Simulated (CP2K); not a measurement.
**GFN2-xTB run of BSiH4OF (SMILES OB(F)[SiH3])**

Aim: the vertical electron affinity of BSiH4OF at GFN2-xTB, from 2 runs. 

Program for the calculation: CP2K 2026.2.

1 further run of the same task is left out (it didn't finish).

## Step 1: The molecule

BSiH4OF: 8 atoms, total charge 0, spin state singlet. As SMILES, `OB(F)[SiH3]`. Geometry: relaxed at GFN2-xTB. This is one conformer, not always the lowest.

Bond lengths: O1–B2 1.339 Å, B2–F3 1.339 Å, B2–Si4 1.985 Å, O1–H5 0.955 Å, Si4–H6 1.469 Å, Si4–H7 1.474 Å, Si4–H8 1.464 Å. Angles: O1–B2–F3 112.4°, O1–B2–Si4 127.6°, F3–B2–Si4 119.9°, B2–O1–H5 119.2°, B2–Si4–H6 112.7°, B2–Si4–H7 111.0°, B2–Si4–H8 114.3°, H6–Si4–H7 105.1°, H6–Si4–H8 106.6°, H7–Si4–H8 106.5°.

## Step 2: Energy and forces at GFN2-xTB

The input, molecule.xyz:

```xyz
8

O      1.705210     0.563520    -0.788010
B      0.958810    -0.256500    -0.037020
F      1.677230    -1.245940     0.507680
Si    -0.990320    -0.137100     0.317890
H      1.288800     1.303600    -1.225050
H     -1.296900     0.574910     1.565750
H     -1.674520     0.629830    -0.738700
H     -1.668310    -1.432330     0.397460
```

The input, gas.inp:

```
&GLOBAL
  PROJECT gas
  RUN_TYPE ENERGY_FORCE
  PRINT_LEVEL MEDIUM
&END
&FORCE_EVAL
  METHOD QS
  &DFT
    CHARGE 0
    MULTIPLICITY 1
    # Quickstep
    &QS
      METHOD XTB
      EPS_DEFAULT 1.0E-10
      &XTB
        GFN_TYPE TBLITE
        &TBLITE
          METHOD GFN2
        &END
        CHECK_ATOMIC_CHARGES F
      &END
    &END
    # no periodic images
    &POISSON
      PERIODIC NONE
      POISSON_SOLVER ANALYTIC
    &END
    # self-consistent field
    &SCF
      SCF_GUESS ATOMIC
      EPS_SCF 1.0E-06
      MAX_SCF 150
      ADDED_MOS 4
      &DIAGONALIZATION
        ALGORITHM STANDARD
      &END
      &MIXING
        METHOD DIRECT_P_MIXING
        ALPHA 0.4
      &END
      &SMEAR ON
        METHOD FERMI_DIRAC
        ELECTRONIC_TEMPERATURE [K] 300
      &END
    &END
    # extra output
    &PRINT
      &MOMENTS
        PERIODIC F
        REFERENCE COM
        MAX_MOMENT 1
      &END
      &MO ON
        ENERGIES T
        OCCUPATION_NUMBERS T
        NDIGITS 6
        &EACH
          QS_SCF 0
        &END
        ADD_LAST NUMERIC
      &END
      &HIRSHFELD OFF
      &END
    &END
  &END
  # structure
  &SUBSYS
    # box in angstrom
    &CELL
      ABC [angstrom] 15.4 14.7 14.8
      PERIODIC NONE
    &END
    &TOPOLOGY
      COORD_FILE_NAME molecule.xyz
      COORD_FILE_FORMAT XYZ
      &CENTER_COORDINATES
      &END
    &END
  &END
  # extra output
  &PRINT
    &FORCES ON
    &END
  &END
&END
```

Run with:

```sh
$ OMP_NUM_THREADS=1 cp2k.psmp -i gas.inp -o gas.out
```

The program printed:

```text
CP2K| version string:                                       CP2K version 2026.2
 CP2K| Input file name                                                   gas.inp

 GLOBAL| Basis set file name                                           BASIS_SET
 GLOBAL| Potential file name                                           POTENTIAL
 GLOBAL| Coordinate file name                                       molecule.xyz
 GLOBAL| Method name                                                        CP2K
 GLOBAL| Project name                                                        gas
 GLOBAL| Run type                                                   ENERGY_FORCE
 GLOBAL| FFT library                                                       FFTW3
 GLOBAL| Diagonalization library                                       ScaLAPACK
 GLOBAL| Global print level                                               MEDIUM
 GLOBAL| Total number of message passing processes                             1
 GLOBAL| Number of threads for this process                                    1
 GLOBAL| CPU model name                          AMD EPYC 7R43 64-Core Processor

 CELL| Volume [angstrom^3]:                                          3350.424000
 CELL| Vector a [angstrom]:      15.400     0.000     0.000   |a| =    15.400000
 CELL| Vector b [angstrom]:       0.000    14.700     0.000   |b| =    14.700000
 CELL| Vector c [angstrom]:       0.000     0.000    14.800   |c| =    14.800000
 CELL| Angle (b,c), alpha [degree]:                                    90.000000
 CELL| Angle (a,c), beta  [degree]:                                    90.000000
 CELL| Angle (a,b), gamma [degree]:                                    90.000000
 CELL| Numerically orthorhombic:                                             YES
 CELL| Periodicity                                                          NONE

 GENERATE|  Preliminary Number of Bonds generated:                             0
 GENERATE|  Achieved consistency in connectivity generation.

                  #####   #####        #     #   #     #       #
                 #     # #     #      #    ##### #     #   # #####  ####
                 #     # #           #       #   ###   #       #   #    #
                 #     #  #####     #        #   #  #  #   #   #   ######
                 #   # #       #   #         #   #   # #   #   #   #
                 #    #  #     #  #          #   #  #  # # #   #    #   #
                  #### #  #####  #           #   ###   ##  #   #     ###

                                   GFN2-xTB
                                 Version 0.0

 xTB| Parameter file                                             xTB1_parameters
 xTB| Basis expansion STO-NG                                                   6
 xTB| Basis expansion STO-NG for Hydrogen                                      4
 xTB| Repulsive pair potential accuracy                               0.1000E-09
 xTB| Repulsive enhancement factor                                      0.000000
 xTB| Halogen interaction potential                                            T
 xTB| Halogen interaction potential cutoff radius                         20.000
 xTB| Nonbonded interactions                                                   F
 xTB| vdW potential type:                                              DFTD3(BJ)
 xTB| D3 Dispersion: Parameter                                         dftd3.dat
 xTB| Huckel constants ks kp kd                        1.850     2.250     2.000
 xTB| Huckel constants ksp k2sh                                  2.080     2.850
 xTB| Mataga-Nishimoto exponent                                            2.000
 xTB| Repulsion potential exponent                                         1.500
 xTB| Coordination number scaling kcn(s) kcn(p) kc     0.006    -0.003    -0.005
 xTB| Electronegativity scaling                                           -0.007
 xTB| Halogen potential scaling kxr kx2                          1.300     0.440
 xTB| SCC mixer:                                                       AUTO
 xTB| tblite accuracy:                                                 1.000E+00
 xTB| tblite SCC mixer damping:                                            0.400
 xTB| tblite SCC mixer iterations:                                           250
 xTB| tblite SCC mixer memory:                                               250
 xTB| tblite SCC mixer solver:                                         GVD
 xTB| tblite SCC mixer omega0:                                         1.000E-02
 xTB| tblite SCC mixer min weight:                                     1.000E+00
 xTB| tblite SCC mixer max weight:                                     1.000E+05
 xTB| tblite SCC mixer weight factor:                                  1.000E-02

 ATOMIC KIND INFORMATION

  1. Atomic kind: O                                     Number of atoms:       1

     Orbital Basis Set                                                 O _STO-4G

       Number of orbital shell sets:                                           2
       Number of orbital shells:                                               2
       Number of primitive Cartesian functions:                                8
       Number of Cartesian basis functions:                                    4
       Number of spherical basis functions:                                    4
       Norm type:                                                              3

     AE Potential information for                                         Oxygen
       Gaussian exponent of the core charge distribution:               3.753049
       Electronic configuration (s p d ...):                       2   4   0   0

[... 114 lines left out ...]
 PW_GRID| Volume element (a.u.^3)   6.699         Volume (a.u.^3)     22609.7821
 PW_GRID| Grid span                                                    FULLSPACE

 POISSON| Solver                                                        ANALYTIC
 POISSON| Periodicity                                                       NONE

 Extrapolation method: initial_guess

 Number of electrons:                                                         24
 Number of occupied orbitals:                                                 12
 Number of molecular orbitals:                                                25

 Number of orbital functions:                                                 25
 Number of independent orbital functions:                                     25

 SCF WAVEFUNCTION OPTIMIZATION

  Step     Update method      Time    Convergence         Total energy    Change
  ------------------------------------------------------------------------------
     1 TBLite/Diag 0.40E+00    0.0     0.88366777       -12.6178848739 -1.26E+01
     2 TBLite/Diag 0.40E+00    0.0     0.92223955       -13.5794911039 -9.62E-01
     3 TBLite/Diag 0.40E+00    0.0     0.29918726       -13.8637098496 -2.84E-01
     4 TBLite/Diag 0.40E+00    0.0     0.03117863       -13.8711761865 -7.47E-03
     5 TBLite/Diag 0.40E+00    0.0     0.04423005       -13.8737329878 -2.56E-03
     6 TBLite/Diag 0.40E+00    0.0     0.01954941       -13.8736622064  7.08E-05
     7 TBLite/Diag 0.40E+00    0.0     0.00930501       -13.8739612045 -2.99E-04
     8 TBLite/Diag 0.40E+00    0.0     0.00209719       -13.8739708303 -9.63E-06
     9 TBLite/Diag 0.40E+00    0.0     0.00046776       -13.8739709059 -7.56E-08
    10 TBLite/Diag 0.40E+00    0.0     0.00017947       -13.8739709739 -6.80E-08
    11 TBLite/Diag 0.40E+00    0.0     0.00000959       -13.8739709737  1.46E-10
    12 TBLite/Diag 0.40E+00    0.0     0.00002562       -13.8739709748 -1.04E-09
    13 TBLite/Diag 0.40E+00    0.0     0.00000436       -13.8739709748 -1.29E-11
    14 TBLite/Diag 0.40E+00    0.0     0.00000114       -13.8739709748 -3.75E-12
    15 TBLite/Diag 0.40E+00    0.0     0.00000030       -13.8739709748 -5.86E-14

  *** SCF run converged in    15 steps ***

  Core Hamiltonian energy:                                    -14.01871344709746
  Repulsive potential energy:                                   0.08005386778629
  Electrostatic energy:                                         0.06816792732445
  Self-consistent dispersion energy:                           -0.00348116715349
  Non-self consistent dispersion energy:                        0.00000184435647
  Correction for halogen bonding:                               0.00000000000000
  Electronic entropic energy:                                  -0.00000000000000
  Fermi energy:                                                -0.27256098525943

  Total energy:                                               -13.87397097478374
  Total energy (extrapolated to T->0):                        -13.87397097478374

 MULLIKEN POPULATION ANALYSIS

  # Atom   Element   Kind        Atomic population                    Net charge
       1     O          1                 6.437447                     -0.437447
       2     B          2                 2.609590                      0.390410
       3     F          3                 7.297860                     -0.297860
[... 4 lines of this table left out ...]
       8     H          5                 1.101092                     -0.101092
 # Total charge                          24.000000                      0.000000

 TB_DIPOLE| Dipole type                                             non-periodic
 TB_DIPOLE| Ref. Point [Bohr]      15.45120047      13.52141279      13.79700519
 TB_DIPOLE| Moment [a.u.]          -0.61878105       0.72085670      -0.36975475
 TB_DIPOLE| Moment [Debye]         -1.57278440       1.83223479      -0.93982274
 TB_DIPOLE| Derivative [a.u.]       0.00000000       0.00000000       0.00000000

 MO| EIGENVALUES AND OCCUPATION NUMBERS
 MO|
 MO|  Index      Eigenvalue [a.u.]        Eigenvalue [eV]             Occupation
 MO|      1              -0.799439             -21.753832               2.000000
 MO|      2              -0.722988             -19.673506               2.000000
 MO|      3              -0.710731             -19.339978               2.000000
[... 21 lines of this table left out ...]
 MO|     25               0.709922              19.317964               0.000000
 MO| Sum:                                                              24.000000
 MO| E(Fermi):           -0.272561 a.u.         -7.416762 eV
 MO| Band gap:            0.147175 a.u.          4.004827 eV

 ENERGY| Total FORCE_EVAL ( QS ) energy [hartree]            -13.873970974783743

 FORCES| Atomic forces [hartree/bohr]
 FORCES|   Atom     x               y               z               |f|
 FORCES|      1  1.12342385E-04  1.23532759E-05  5.74999974E-05   1.26805617E-04
 FORCES|      2  1.22210569E-05 -4.54999216E-04  3.66778729E-05   4.56638705E-04
 FORCES|      3 -2.08241252E-04  3.50869840E-04 -2.58744823E-05   4.08831937E-04
[... 5 lines of this table left out ...]
 FORCES| Sum    -3.46944695E-17  1.09667050E-16 -1.05824908E-16
 FORCES| Total atomic force                                       1.56299326E-16

 MEMORY| Estimated peak process memory [MiB]                                 189

 -------------------------------------------------------------------------------
 ----                             MULTIGRID INFO                            ----
 -------------------------------------------------------------------------------
 total grid count     :          1482              cutoff [a.u.]            1.00

 -------------------------------------------------------------------------------
 -                                                                             -
 -                                T I M I N G                                  -
 -                                                                             -
 -------------------------------------------------------------------------------
 SUBROUTINE                       CALLS  ASD         SELF TIME        TOTAL TIME
                                MAXIMUM       AVERAGE  MAXIMUM  AVERAGE  MAXIMUM
 CP2K                                 1  1.0    0.004    0.004    0.048    0.048
 qs_forces                            1  2.0    0.000    0.000    0.036    0.036
 qs_energies                          1  3.0    0.000    0.000    0.034    0.034
 scf_env_do_scf                       1  4.0    0.000    0.000    0.029    0.029
 scf_env_do_scf_inner_loop           15  5.0    0.002    0.002    0.029    0.029
 qs_scf_new_mos                      15  6.0    0.000    0.000    0.022    0.022
 cp_dbcsr_plus_fm_fm_t               17  7.9    0.000    0.000    0.012    0.012
 calculate_dm_sparse                 16  7.0    0.000    0.000    0.012    0.012
 dbcsr_multiply_generic              17  8.9    0.000    0.000    0.009    0.009
 make_m2s                            34  9.9    0.000    0.000    0.005    0.005
 copy_dbcsr_to_fm                    31  7.4    0.000    0.000    0.005    0.005
 qs_init_subsys                       1  2.0    0.001    0.001    0.005    0.005
 dbcsr_complete_redistribute         65  9.2    0.002    0.002    0.004    0.004
 rebuild_ks_matrix                   16  6.8    0.000    0.000    0.004    0.004
 build_tblite_ks_matrix              16  7.8    0.004    0.004    0.004    0.004
 -------------------------------------------------------------------------------

 -------------------------------------------------------------------------------
```

Wall time 1.1 s (1 thread of AMD EPYC 7R43 (Zen 3), shared host); peak memory 0.18 GiB.

(Part 1 of 2 ends here.)
